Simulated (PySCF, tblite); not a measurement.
# C4H6F2SeSi: geometry, infrared bands and NMR shifts

Wanted: the infrared bands and NMR shifts of C4H6F2SeSi (`FC1(F)[SiH2]C=CC[Se]1`), by calculation.

Computed with tblite 0.8.0 and PySCF 2.14.0, with density-fitted response routines of our own, on a single molecule in the gas phase. Atoms count from 0, in the outputs and in this text.

## Step 1: The starting structure

14 atoms, charge 0, multiplicity 1; geometry from: force field or distance geometry start.

Bonds of the start (Å): F0–C1 1.41, C1–F2 1.34, C1–Si3 1.88, Si3–C4 1.87, C4–C5 1.33, C5–C6 1.49, C6–Se7 1.95, Se7–C1 1.97, Si3–H8 1.46, Si3–H9 1.46, C4–H10 1.08, C5–H11 1.09, C6–H12 1.11, C6–H13 1.12.

## Step 2: Optimising the geometry with GFN2-xTB

The job: settings as JSON, then the geometry in Å.

```
{"job": {"kind": "relax", "xc": "GFN2-xTB", "basis": "xTB"}, "charge": 0, "multiplicity": 1}
F     -1.483100     0.970100     1.751600
C     -1.415400     1.122400     0.354400
F     -2.454500     1.776300    -0.178700
Si    -1.197700    -0.625400    -0.292500
C      0.311200    -1.265100     0.615800
C      1.443000    -0.617500     0.332600
C      1.454000     0.526600    -0.628300
Se     0.321900     1.983200     0.014300
H     -0.832400    -0.523900    -1.705700
H     -2.361800    -1.463900    -0.040800
H      0.256400    -2.100300     1.297800
H      2.375900    -0.915800     0.809000
H      1.105600     0.167100    -1.619100
H      2.476400     0.965700    -0.732400
```

Run with:

```bash
OMP_NUM_THREADS=1 python probes_run.py task.json out
```

This one command runs all jobs of the session in turn.

Standard output:

```text
step      E/eV     max force
  0    -705.55940    1.925
  1    -705.70678    1.145
  2    -705.86314    0.747
  3    -705.90392    0.534
  4    -705.93432    0.462
  5    -705.95082    0.344
  6    -705.96687    0.372
  7    -705.98039    0.361
  8    -705.99592    0.398
  9    -706.01170    0.320
 10    -706.02503    0.307
 11    -706.03451    0.212
 12    -706.04217    0.249
 13    -706.05015    0.212
 14    -706.05693    0.178
 15    -706.06105    0.185
 16    -706.06388    0.181
 17    -706.06683    0.169
 18    -706.07023    0.169
 19    -706.07372    0.163
 20    -706.07697    0.167
 21    -706.08009    0.165
 22    -706.08294    0.155
 23    -706.08503    0.105
 24    -706.08624    0.071
 25    -706.08696    0.064
 26    -706.08751    0.067
 27    -706.08800    0.057
 28    -706.08841    0.053
 29    -706.08879    0.052
 30    -706.08920    0.054
 31    -706.08971    0.064
 32    -706.09038    0.075
 33    -706.09118    0.099
 34    -706.09199    0.085
 35    -706.09270    0.077
 36    -706.09341    0.076
 37    -706.09432    0.097
 38    -706.09555    0.146
 39    -706.09696    0.140
 40    -706.09817    0.101
 41    -706.09907    0.089
 42    -706.09984    0.078
 43    -706.10062    0.105
 44    -706.10141    0.091
 45    -706.10217    0.112
 46    -706.10291    0.099
 47    -706.10362    0.062
 48    -706.10425    0.065
 49    -706.10479    0.070
 50    -706.10530    0.080
 51    -706.10577    0.068
 52    -706.10608    0.070
 53    -706.10642    0.065
 54    -706.10669    0.056
 55    -706.10717    0.042
 56    -706.10741    0.039
 57    -706.10782    0.039
 58    -706.10811    0.041
 59    -706.10850    0.057
 60    -706.10890    0.071
 61    -706.10933    0.054
 62    -706.10969    0.045
 63    -706.11001    0.055
 64    -706.11034    0.072
 65    -706.11076    0.062
 66    -706.11118    0.050
 67    -706.11141    0.028
 68    -706.11154    0.024
 69    -706.11161    0.023
 70    -706.11170    0.021
 71    -706.11180    0.034
 72    -706.11189    0.021
 73    -706.11194    0.017
 74    -706.11197    0.016
 75    -706.11202    0.015
 76    -706.11205    0.014
 77    -706.11208    0.014
 78    -706.11209    0.011
 79    -706.11211    0.008
```

Relaxation path: (not every step is listed)

| step | energy from step 0 (eV) | largest force (eV/Å) |
| --- | --- | --- |
| 0 | 0.0000 | 1.9247 |
| 1 | -0.1474 | 1.1446 |
| 2 | -0.3037 | 0.7471 |
| 3 | -0.3445 | 0.5341 |
| 4 | -0.3749 | 0.4619 |
| 5 | -0.3914 | 0.3439 |
| 6 | -0.4075 | 0.3719 |
| 7 | -0.4210 | 0.3609 |
| 8 | -0.4365 | 0.3982 |
| 14 | -0.4975 | 0.1778 |
| 20 | -0.5176 | 0.1666 |
| 26 | -0.5281 | 0.0672 |
| 32 | -0.5310 | 0.0750 |
| 38 | -0.5362 | 0.1456 |
| 44 | -0.5420 | 0.0912 |
| 50 | -0.5459 | 0.0799 |
| 56 | -0.5480 | 0.0388 |
| 62 | -0.5503 | 0.0450 |
| 68 | -0.5521 | 0.0238 |
| 74 | -0.5526 | 0.0164 |
| 75 | -0.5526 | 0.0151 |
| 76 | -0.5526 | 0.0137 |
| 77 | -0.5527 | 0.0137 |
| 78 | -0.5527 | 0.0112 |
| 79 | -0.5527 | 0.0084 |

Distances of close pairs at the start and the end, largest changes first:

```
  bond  before (Å)  after (Å)  change (Å)
C1–Si3       1.876      1.962      +0.086
C6–Se7       1.954      2.000      +0.047
 F0–C1       1.407      1.361      -0.046
C6–H13       1.118      1.089      -0.029
 C1–F2       1.338      1.364      +0.026
C6–H12       1.110      1.091      -0.019
C1–Se7       1.968      1.983      +0.015
 C5–C6       1.494      1.481      -0.013
```

The next job starts from the end point, and lists it.

## Step 3: Infrared spectrum with GFN2-xTB

The job: settings as JSON, then the geometry in Å.

```
{"job": {"kind": "ir", "xc": "GFN2-xTB", "basis": "xTB"}, "charge": 0, "multiplicity": 1}
F     -1.957466     1.268180     1.445893
C     -1.305784     1.100986     0.262951
F     -2.058938     1.785816    -0.645297
Si    -1.262803    -0.804585    -0.203248
C      0.400650    -1.392396     0.424857
C      1.503617    -0.659544     0.264101
C      1.516274     0.615553    -0.489856
Se     0.440199     2.026006     0.433670
H     -1.386030    -0.819897    -1.662269
H     -2.388982    -1.399706     0.507251
H      0.464437    -2.313464     0.986148
H      2.442771    -0.962841     0.710008
H      1.075785     0.515750    -1.483365
H      2.515592     1.039668    -0.573008
```

Standard output:

```text
mode    cm-1     km/mol
  1      23.5      0.15
  2     154.1      1.16
  3     176.9      2.26
  4     210.7      0.30
  5     243.7      2.96
  6     275.8      9.14
  7     282.4      0.30
  8     314.6      4.84
  9     348.4     18.33
 10     461.7     18.75
 11     511.7     30.64
 12     525.2     67.44
 13     550.9     17.75
 14     565.2      6.44
 15     664.8    124.44
 16     727.5     47.10
 17     742.6    172.89
 18     763.1     76.06
 19     777.4     67.40
 20     838.7      7.84
 21     920.5      0.36
 22     959.5    148.68
 23    1009.9      7.88
 24    1049.2    163.81
 25    1098.3     14.18
 26    1159.6     10.00
 27    1207.0      0.71
 28    1321.9      1.53
 29    1420.1      6.22
 30    1628.2     42.43
 31    2267.9    224.76
 32    2319.0    266.84
 33    2951.4      7.49
 34    3002.7      5.29
 35    3040.6     21.40
 36    3067.1     20.95
```

The strongest bands and the atoms that carry them (share of the mass-weighted mode):

| cm⁻¹ | km/mol | atoms |
| --- | --- | --- |
| 525 | 67.4 | C6 29 %, H9 17 % |
| 665 | 124.4 | H8 48 %, H9 25 % |
| 743 | 172.9 | H8 40 %, H9 36 %, C1 20 % |
| 763 | 76.1 | H10 30 %, H11 15 %, C1 13 %, C5 11 % |
| 960 | 148.7 | C1 67 %, F2 19 %, F0 13 % |
| 1049 | 163.8 | C1 67 %, F0 19 %, F2 12 % |
| 2268 | 224.8 | H8 97 % |
| 2319 | 266.8 | H9 97 % |

## Step 4: Nuclear shieldings: PBE0/pcSseg-1

Same as in step 3 but for these lines:

```diff
@@ -1,2 +1,2 @@
-{"job": {"kind": "ir", "xc": "GFN2-xTB", "basis": "xTB"}, "charge": 0, "multiplicity": 1}
+{"job": {"kind": "nmr", "xc": "PBE0", "basis": "pcSseg-1"}, "charge": 0, "multiplicity": 1}
 F     -1.957466     1.268180     1.445893
```

Method: GIAO PBE0/pcSseg-1 NMR shielding, non-relativistic, gas phase.

Standard output:

```text
coarse grid: 59896 points
cycle   1  E = -3045.5411574070  dE = -1.843e-02  |g| = 9.666e-01  |ddm| = 3.643e+00
cycle   2  E = -3045.4238971623  dE =  1.173e-01  |g| = 1.182e+00  |ddm| = 1.066e+00
cycle   3  E = -3045.6406539157  dE = -2.168e-01  |g| = 2.084e-01  |ddm| = 7.617e-01
cycle   4  E = -3045.6477867053  dE = -7.133e-03  |g| = 5.303e-02  |ddm| = 1.596e-01
cycle   5  E = -3045.6482107856  dE = -4.241e-04  |g| = 1.524e-02  |ddm| = 5.639e-02
cycle   6  E = -3045.6482711094  dE = -6.032e-05  |g| = 3.684e-03  |ddm| = 2.123e-02
cycle   7  E = -3045.6482741061  dE = -2.997e-06  |g| = 1.902e-03  |ddm| = 4.875e-03
final grid: 125272 points
cycle   8  E = -3045.6482749647  dE =  1.893e-06  |g| = 3.324e-03  |ddm| = 4.672e-03
cycle   9  E = -3045.6482681887  dE =  6.776e-06  |g| = 6.057e-03  |ddm| = 7.715e-03
cycle  10  E = -3045.6482778500  dE = -9.661e-06  |g| = 3.232e-04  |ddm| = 5.020e-03
cycle  11  E = -3045.6482778781  dE = -2.806e-08  |g| = 3.436e-05  |ddm| = 3.435e-04
cycle  12  E = -3045.6482778782  dE = -1.414e-10  |g| = 8.224e-06  |ddm| = 2.962e-05
converged SCF energy = -3045.6482778782

GIAO shielding tensors (ppm)
atom      isotropic    diamagn.    paramagn.     s11        s22        s33       span
  0 F      256.388     471.990    -215.602    149.966    255.859    363.339    213.373
  1 C       29.058     246.812    -217.754     10.318     26.583     50.274     39.956
  2 F      252.056     472.197    -220.141    151.596    254.857    349.714    198.117
  3 Si     403.737     879.169    -475.432    392.200    396.661    422.350     30.151
  4 C       54.460     259.555    -205.095    -64.678     52.930    175.128    239.806
  5 C       21.801     253.017    -231.216   -106.952      9.416    162.939    269.892
  6 C      154.456     249.959     -95.503    133.454    158.634    171.281     37.827
  7 Se    1187.486    2996.953   -1809.467    599.174   1221.117   1742.167   1142.994
  8 H       27.174      28.197      -1.023     24.146     24.938     32.438      8.292
  9 H       27.227      27.912      -0.685     23.806     25.319     32.556      8.749
 10 H       25.265      29.880      -4.615     23.496     25.369     26.930      3.435
 11 H       23.801      29.824      -6.024     21.394     24.119     25.888      4.494
 12 H       27.997      30.106      -2.109     23.532     25.599     34.860     11.328
 13 H       28.670      29.578      -0.908     22.968     26.225     36.818     13.850
```

Wall time 35 s (1 thread of Arm Neoverse V2, shared host); peak memory 0.82 GiB.

The references, computed at this level on geometries of the same kind, shield at (ppm): 1H TMS 31.72, 13C TMS 186.9, 29Si TMS 349.2, 19F CFCl3 170.9, 77Se Me2Se 1758. Their shielding less the atom's gives the shift. The references are single molecules in the gas phase, so shifts against H2O, NH3, PH3, H3PO4 or CFCl3 are not on the usual liquid scales and can be off by tens of ppm. Atoms listed in one row are averaged.

| atoms | environment | σ (ppm) | δ (ppm) |
| --- | --- | --- | --- |
| C5 | alkene CH | 21.8 | 165.1 |
| C1 | fully substituted sp3 carbon bonded to 2 F and Se and Si | 29.1 | 157.9 |
| C4 | alkene CH | 54.5 | 132.5 |
| C6 | allylic sp3 CH2 bonded to Se | 154.5 | 32.5 |
| H11 | hydrogen on an alkene CH | 23.80 | 7.92 |
| H10 | hydrogen on an alkene CH | 25.26 | 6.45 |
| H8, H9 | hydrogen on a silicon bonded to 2 C, in a 6-membered ring | 27.20 | 4.52 |
| H12, H13 | hydrogen on an allylic sp3 CH2 bonded to Se | 28.33 | 3.38 |
| F0, F2 | fluorine of a CF2 group | 254.2 | -83.3 |
| Si3 | silicon bonded to 2 C, 2 H, in a 6-membered ring | 403.7 | -54.6 |
| Se7 | selenium bonded to 2 C, in a 6-membered ring | 1187 | 571 |

The run also stored atomic charges by several schemes (e):

```
 atoms  Mulliken    IAO  Hirshfeld  ESP fit
F0, F2     -0.28  -0.29      -0.11    -0.14
    C1      0.21   0.20       0.07     0.09
   Si3      0.70   0.72       0.32     0.48
    C4     -0.42  -0.45      -0.15    -0.45
    C5     -0.07  -0.10      -0.03     0.06
    C6     -0.33  -0.38      -0.08    -0.61
   Se7     -0.01   0.14       0.02    -0.02
```

Mayer bond orders: F0–C1 0.90, C1–F2 0.90, C1–Si3 0.74, Si3–C4 0.92, C4–C5 1.90, C5–C6 1.02, C6–Se7 1.01, Se7–C1 0.98.

Ring of atoms C1, Si3, C4, C5, C6, Se7: NICS(0) -2.7, NICS(1) -3.2, NICS(1)zz 1.0 ppm (means of both faces).

## Step 5: Results

```
                                                                 quantity                          value
                                strongest single infrared mode (GFN2-xTB)          2319 cm⁻¹, 267 km/mol
                                             zero-point energy (GFN2-xTB)                  53.7 kcal/mol
                                   13C shifts against TMS (PBE0/pcSseg-1)  165.1, 157.9, 132.5, 32.5 ppm
   1H shifts against TMS (PBE0/pcSseg-1, means over atoms taken as alike)     7.92, 6.45, 4.52, 3.38 ppm
19F shifts against CFCl3 (PBE0/pcSseg-1, means over atoms taken as alike)                      -83.3 ppm
                                  29Si shifts against TMS (PBE0/pcSseg-1)                      -54.6 ppm
                                77Se shifts against Me2Se (PBE0/pcSseg-1)                        571 ppm
```

What this shows: Relaxing lowered the energy by 0.553 eV in 79 steps; the close pair that moved most is C1–Si3, from 1.876 to 1.962 Å. No mode is imaginary among the 36: a minimum at this level. The strongest single mode, at 2319 cm⁻¹, moves mainly H9. Unscaled tight-binding wavenumbers are off by several per cent, some by more. Its intensities can rank the bands wrongly. At PBE0/pcSseg-1: Shielding is most anisotropic at Se7 (span 1143 ppm, paramagnetic term -1809 ppm). Spin-orbit coupling is left out, which matters for shieldings and couplings at and beside the heavy atoms.
